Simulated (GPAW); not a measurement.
# IrRu (P4/mmm) in GPAW: optical spectrum with PBE

Aim: the optical spectrum of IrRu with PBE.

Program: GPAW 26.7.0. These are calculated values, not measurements. Logs are shortened: lines on timing, memory, paths and dates and some standing lists are left out, and cuts for length are marked. The log counts tension as positive stress, the text compression.

**1. Starting point**

Symmetry: P4/mmm, No. 123, tetragonal system. Conventional cell: a = 2.739 Å, b = 2.739 Å, c = 3.874 Å, α = 90.00°, β = 90.00°, γ = 90.00°. Ru (site symmetry 4/mmm) has 8 Ir at 2.74 Å and 4 Ru at 2.74 Å as nearest neighbours. Ir (site symmetry 4/mmm) has 8 Ru at 2.74 Å and 4 Ir at 2.74 Å as nearest neighbours.

The cell was built by a generator and needn't be a form met in nature.

**2. Optical spectrum, PBE**

File run.py:

```python
from ase import Atoms
from ase.dft.bandgap import bandgap
from ase.io import write
from gpaw import GPAW, PW
from gpaw.response.df import DielectricFunction

atoms = Atoms(['Ru', 'Ir'],
              cell=[[2.7391777607, 0.0, 0.0],
                    [0.0, 2.7391777607, 0.0],
                    [0.0, 0.0, 3.8735628938]],
              scaled_positions=[[0.0, 0.0, 0.0],
                                [0.5, 0.5, 0.5]],
              pbc=True)

calc = GPAW(mode=PW(450),
            xc='PBE',
            kpts={'size': (8, 8, 6), 'gamma': True},
            occupations={'name': 'fermi-dirac', 'width': 0.05},
            nbands=29,
            convergence={'density': 1e-06},
            maxiter=150,
            txt='gpaw.txt')
atoms.calc = calc
energy = atoms.get_potential_energy()
calc.write('gs.gpw')
write('result.traj', atoms)
print(f'Energy: {energy:.6f} eV')
print('Fermi level:', round(calc.get_fermi_level(), 4), 'eV')
print(f'Gap: {bandgap(calc)[0]:.4f} eV, direct: {bandgap(calc, direct=True)[0]:.4f} eV')

dense = calc.fixed_density(kpts={'size': (17, 17, 12), 'gamma': True},
                           nbands=42, convergence={'bands': 36, 'eigenstates': 1e-7},
                           update_fermi_level=True, txt='dense.txt')
dense.write('dense.gpw', mode='all')

df = DielectricFunction('dense.gpw', frequencies={'type': 'nonlinear', 'domega0': 0.05, 'omega2': 10},
                        eta=0.1, ecut=50, nbands=36, rate='eta', txt='df.txt')
for direction in ['x', 'z']:
    df.get_dielectric_function(xc='RPA', direction=direction, filename=f'df_{direction}.csv')
```

Potentials or basis: GPAW PAW data sets (gpaw-data 1.2.1), pw.

Launch:

```sh
OMP_NUM_THREADS=1 python run.py
```

gpaw.txt:

```text
__  _  _
 | _ |_)|_||  |
 |__||  | ||/\| - 26.7.0

Input parameters:
  mode=PW(ecut=450.00000000000006),
  convergence={'density': 1e-06},
  kpts=MonkhorstPack(size=(8, 8, 6), gamma=True),
  maxiter=150,
  nbands=29,
  occupations=Occupations(name='fermi-dirac', width=0.05),
  xc=XC(name='PBE')

Diagonalizing LCAO Hamiltonian
Converting LCAO to pw mode
   .------.
  /|      |
 * |      |
 | |      |
 | |  Ir  |
 | .------.
 |/      /
 Ru-----*

Atoms  # Å, Bohr magnetons
|   | symbol |        x |        y |        z |    initial magnetic moments |
|---|--------|----------|----------|----------|-----------------------------|
| 0 |     Ru | 0.000000 | 0.000000 | 0.000000 | ( 0.0000,  0.0000,  0.0000) |
| 1 |     Ir | 1.369589 | 1.369589 | 1.936781 | ( 0.0000,  0.0000,  0.0000) |

Unit cell  # Å
| periodic |        x |        y |        z |  lengths |    angles |
|----------|----------|----------|----------|----------|-----------|
|      yes | 2.739178 | 0.000000 | 0.000000 | 2.739178 | 90.000000 |
|      yes | 0.000000 | 2.739178 | 0.000000 | 2.739178 | 90.000000 |
|      yes | 0.000000 | 0.000000 | 3.873563 | 3.873563 | 90.000000 |

Number of symmetries: 16
Symmetry operations  # r_c * U_cc + t_c -> r_c
|    | kind |            matrix            |
|----|------|------------------------------|
|  0 |  E   |  1, 0, 0,  0, 1, 0,  0, 0, 1 |
|  1 |  σ   |  1, 0, 0,  0, 1, 0,  0, 0,-1 |
|  2 |  σ   |  1, 0, 0,  0,-1, 0,  0, 0, 1 |
|  3 |  C2  |  1, 0, 0,  0,-1, 0,  0, 0,-1 |
|  4 |  σ   |  0, 1, 0,  1, 0, 0,  0, 0, 1 |
|  5 |  C2  |  0, 1, 0,  1, 0, 0,  0, 0,-1 |
|  6 |  C4  |  0, 1, 0, -1, 0, 0,  0, 0, 1 |
|  7 |  S4  |  0, 1, 0, -1, 0, 0,  0, 0,-1 |
|  8 |  C4  |  0,-1, 0,  1, 0, 0,  0, 0, 1 |
|  9 |  S4  |  0,-1, 0,  1, 0, 0,  0, 0,-1 |
| 10 |  σ   |  0,-1, 0, -1, 0, 0,  0, 0, 1 |
| 11 |  C2  |  0,-1, 0, -1, 0, 0,  0, 0,-1 |
| 12 |  σ   | -1, 0, 0,  0, 1, 0,  0, 0, 1 |
| 13 |  C2  | -1, 0, 0,  0, 1, 0,  0, 0,-1 |
| 14 |  C2  | -1, 0, 0,  0,-1, 0,  0, 0, 1 |
| 15 |  i   | -1, 0, 0,  0,-1, 0,  0, 0,-1 |

BZ-sampling:
  Number of BZ points: 384
  Number of IBZ points: 60

  Monkhorst-Pack size: [8, 8, 6]
  Monkhorst-Pack shift: [0.0625, 0.0625, 0.08333333333333333]

K-points  # in reciprocal-cell coordinates
|     |                                coordinates |     weight |
|-----|--------------------------------------------|------------|
|   0 | (  0.00000000,   0.00000000,   0.00000000) | 0.00260417 |
|   1 | (  0.00000000,   0.00000000,   0.16666667) | 0.00520833 |
|   2 | (  0.00000000,   0.00000000,   0.33333333) | 0.00520833 |
|   3 | (  0.00000000,   0.00000000,   0.50000000) | 0.00260417 |
|   4 | (  0.12500000,   0.00000000,   0.00000000) | 0.01041667 |
|   5 | (  0.12500000,   0.00000000,   0.16666667) | 0.02083333 |
|   6 | (  0.12500000,   0.00000000,   0.33333333) | 0.02083333 |
|   7 | (  0.12500000,   0.00000000,   0.50000000) | 0.01041667 |
|   8 | (  0.12500000,   0.12500000,   0.00000000) | 0.01041667 |
|   9 | (  0.12500000,   0.12500000,   0.16666667) | 0.02083333 |
| ... |                                            |            |
|  59 | (  0.50000000,   0.50000000,   0.50000000) | 0.00260417 |

Plane wave coefficients: 664
Cutoff: 450.00000000000006 eV

Spin-components: 1 (collinear spins)
Bands:           29
Projectors:      12
Spin-degeneracy: 2
Datatype:        complex128

Parallelization:
  kpt:    1
  domain: 1
  band:   1

Density:
  Valence electrons: 31.0
  Components: 1
  Grid points: [14 14 20]
  Charge: 0.0  # |e|

Potential:
  Grid points: [14 14 20]

species:
  Ru:
    name:    Ruthenium
    Z:       44.0
    valence: 16
    core:    28
    charge:  0.0  # [|e|]
    compensation charges:
      type: gauss
      rc: 0.39  # [Å]
      lmax: 2
    cutoffs:
      filter: 2.16  # [Å]
      core: 1.30  # [Å]
    projectors
    | kind |    occ | energy [eV] | rcut [Å] |
    |------|--------|-------------|----------|
    |   4s |  2.000 |     -76.316 |    1.281 |
    |   5s |  1.000 |      -4.236 |    1.281 |
    |   4p |  6.000 |     -46.423 |    1.286 |
    |   5p |  0.000 |      -0.913 |    1.286 |
    |   4d |  7.000 |      -5.203 |    1.254 |
    |    d |        |      22.008 |    1.254 |

    Using partial waves for Ru as LCAO basis

  Ir:
    name:    Iridium
    Z:       77.0
    valence: 15
    core:    62
    charge:  0.0  # [|e|]
    compensation charges:
      type: gauss
      rc: 0.40  # [Å]
      lmax: 2
    cutoffs:
      filter: 2.40  # [Å]
      core: 2.36  # [Å]
    projectors
    | kind |    occ | energy [eV] | rcut [Å] |
    |------|--------|-------------|----------|
    |   6s |  2.000 |      -6.307 |    1.296 |
    |   5p |  6.000 |     -54.741 |    1.328 |
    |   6p |  0.000 |      -1.224 |    1.328 |
    |   5d |  7.000 |      -7.169 |    1.286 |
    |    s |        |      20.905 |    1.296 |
    |    d |        |      20.043 |    1.286 |

    Using partial waves for Ir as LCAO basis

Reference energy: -607729.974318  # eV

eigensolver:
  PPCG
  Converge bands: occupied
  niter=2

density mixing:
  MSR1-Mixer
  Pratt-step length: 0.05
  Maximum mixing coefficient: 0.75
  Old densities: 10
  SVD Regularization: 0.005
  Good broyden scale: 1.0
  Trust region scale: 1.0
  Backstep threshold: 4.0
  History deletion threshold: 6.0
  Fourier metric: weight=20.0, sigma=0.015

occupation numbers:
  Fermi-Dirac:
    width: 0.0500  # eV

poisson solver:
  ecut: 3600.0000000000005  # eV

xc functional:
  name: PBE with 2 nearest neighbor stencil

convergence criteria:
- Maximum integral of absolute [dens]ity change: 1e-06 electrons / valence electron
- Maximum [total energy] change in last 3 cyles: 0.0005 eV / valence electron
- Maximum integral of absolute [eigenst]ate change: 4e-08 eV^2 / valence electron
maximum number of iterations: 150

SCF iterations
|iter     | |      energy | eigst |  dens |
|---------|-|-------------|-------|-------|
|iter:   1| |  -20.324713 | +0.02 |       |
|iter:   2| |  -19.662956 | -2.57 | -1.10 |
|iter:   3| |  -18.961680 | -2.44 | -1.23 |
|iter:   4| |  -18.844790 | -2.68 | -1.53 |
|iter:   5| |  -18.838217 | -3.74 | -1.94 |
|iter:   6| |  -18.844225c| -3.32 | -2.30 |
|iter:   7| |  -18.843494c| -5.09 | -2.70 |
|iter:   8| |  -18.843502c| -6.29 | -3.64 |
|iter:   9| |  -18.843501c| -7.31 | -3.97 |
|iter:  10| |  -18.843502c| -8.29c| -4.62 |
|iter:  11| |  -18.843502c| -8.47c| -5.35 |
|iter:  12| |  -18.843502c| -9.27c| -6.14c|

Converged in 12 steps
Energy contributions relative to reference atoms: (reference = -607729.974318)

Energy contributions:
  Kinetic:          -6.773247
  Coulomb:           1.869677
  Zero:             -0.395381
  External:          0.000000
  Xc:              -13.535450
  Entropy:          -0.018203
  Spinorbit:         0.000000
  ----------------------------
  Free energy:     -18.852603
  Extrapolated:    -18.843502

dipole moment: (-9.573115, -9.573115, -13.537662)  # |e|*Ang

Fermi level: 13.238
Eigenvalues  # (at kpt = [0.000, 0.000, 0.000])
| band index |      eig [eV] | occ [0-2] |
|------------|---------------|-----------|
|          0 |       -59.781 |     2.000 |
|        ... |               |           |
|          7 |         3.955 |     2.000 |
|          8 |         6.622 |     2.000 |
|          9 |         6.961 |     2.000 |
|         10 |        10.207 |     2.000 |
|         11 |        10.207 |     2.000 |
|         12 |        10.284 |     2.000 |
|         13 |        12.554 |     2.000 |
|         14 |        12.627 |     2.000 |
|         15 |        14.390 |     0.000 |
|         16 |        14.946 |     0.000 |
|         17 |        14.946 |     0.000 |
|         18 |        15.834 |     0.000 |
|         19 |        24.933 |     0.000 |
|         20 |        25.536 |     0.000 |
|         21 |        25.536 |     0.000 |
|         22 |        27.951 |     0.000 |
|        ... |               |           |
|         28 |        38.401 |     0.000 |

No gap
No difference between direct/indirect transitions
# Writing to gs.gpw (mode='')
```

Run time: 3.9 min. Hardware: 1 thread of Arm Neoverse V1, shared host; peak memory 0.5 GiB.

Results:

| Quantity | Value |
| --- | --- |
| Free energy | -18.8526 eV |
| Band gap on the k mesh | none (metal or under the smearing width) |

Dielectric function (mean over the directions given):
| energy (eV) | real part | imaginary part |
| --- | --- | --- |
| 0.67 | -107.72 | 75.64 |
| 1.54 | -17.65 | 44.81 |
| 2.54 | -14.14 | 24.20 |
| 3.56 | -11.23 | 16.36 |
| 4.44 | -10.62 | 7.16 |
| 5.38 | -5.00 | 4.35 |
| 6.39 | -2.99 | 3.37 |
| 7.38 | -1.25 | 3.30 |
| 8.25 | -1.22 | 2.51 |
| 9.27 | -0.52 | 2.76 |
| 10.26 | -0.33 | 3.34 |
| 11.31 | -0.87 | 2.43 |
| 12.19 | -0.59 | 1.96 |
| 13.24 | -0.22 | 1.66 |
| 14.22 | 0.05 | 1.71 |
| 15.26 | 0.23 | 1.50 |
| 16.21 | 0.36 | 1.51 |
| 17.36 | 0.95 | 1.86 |
| 18.58 | 0.02 | 2.28 |
| 19.87 | -1.01 | 1.93 |

Caveat: the intraband term hangs on this k mesh; the long-wavelength limit can be off by several per cent where d states take part; independent-particle spectra lack excitons. The run has no spin-orbit coupling, so splittings on Ir are missing.
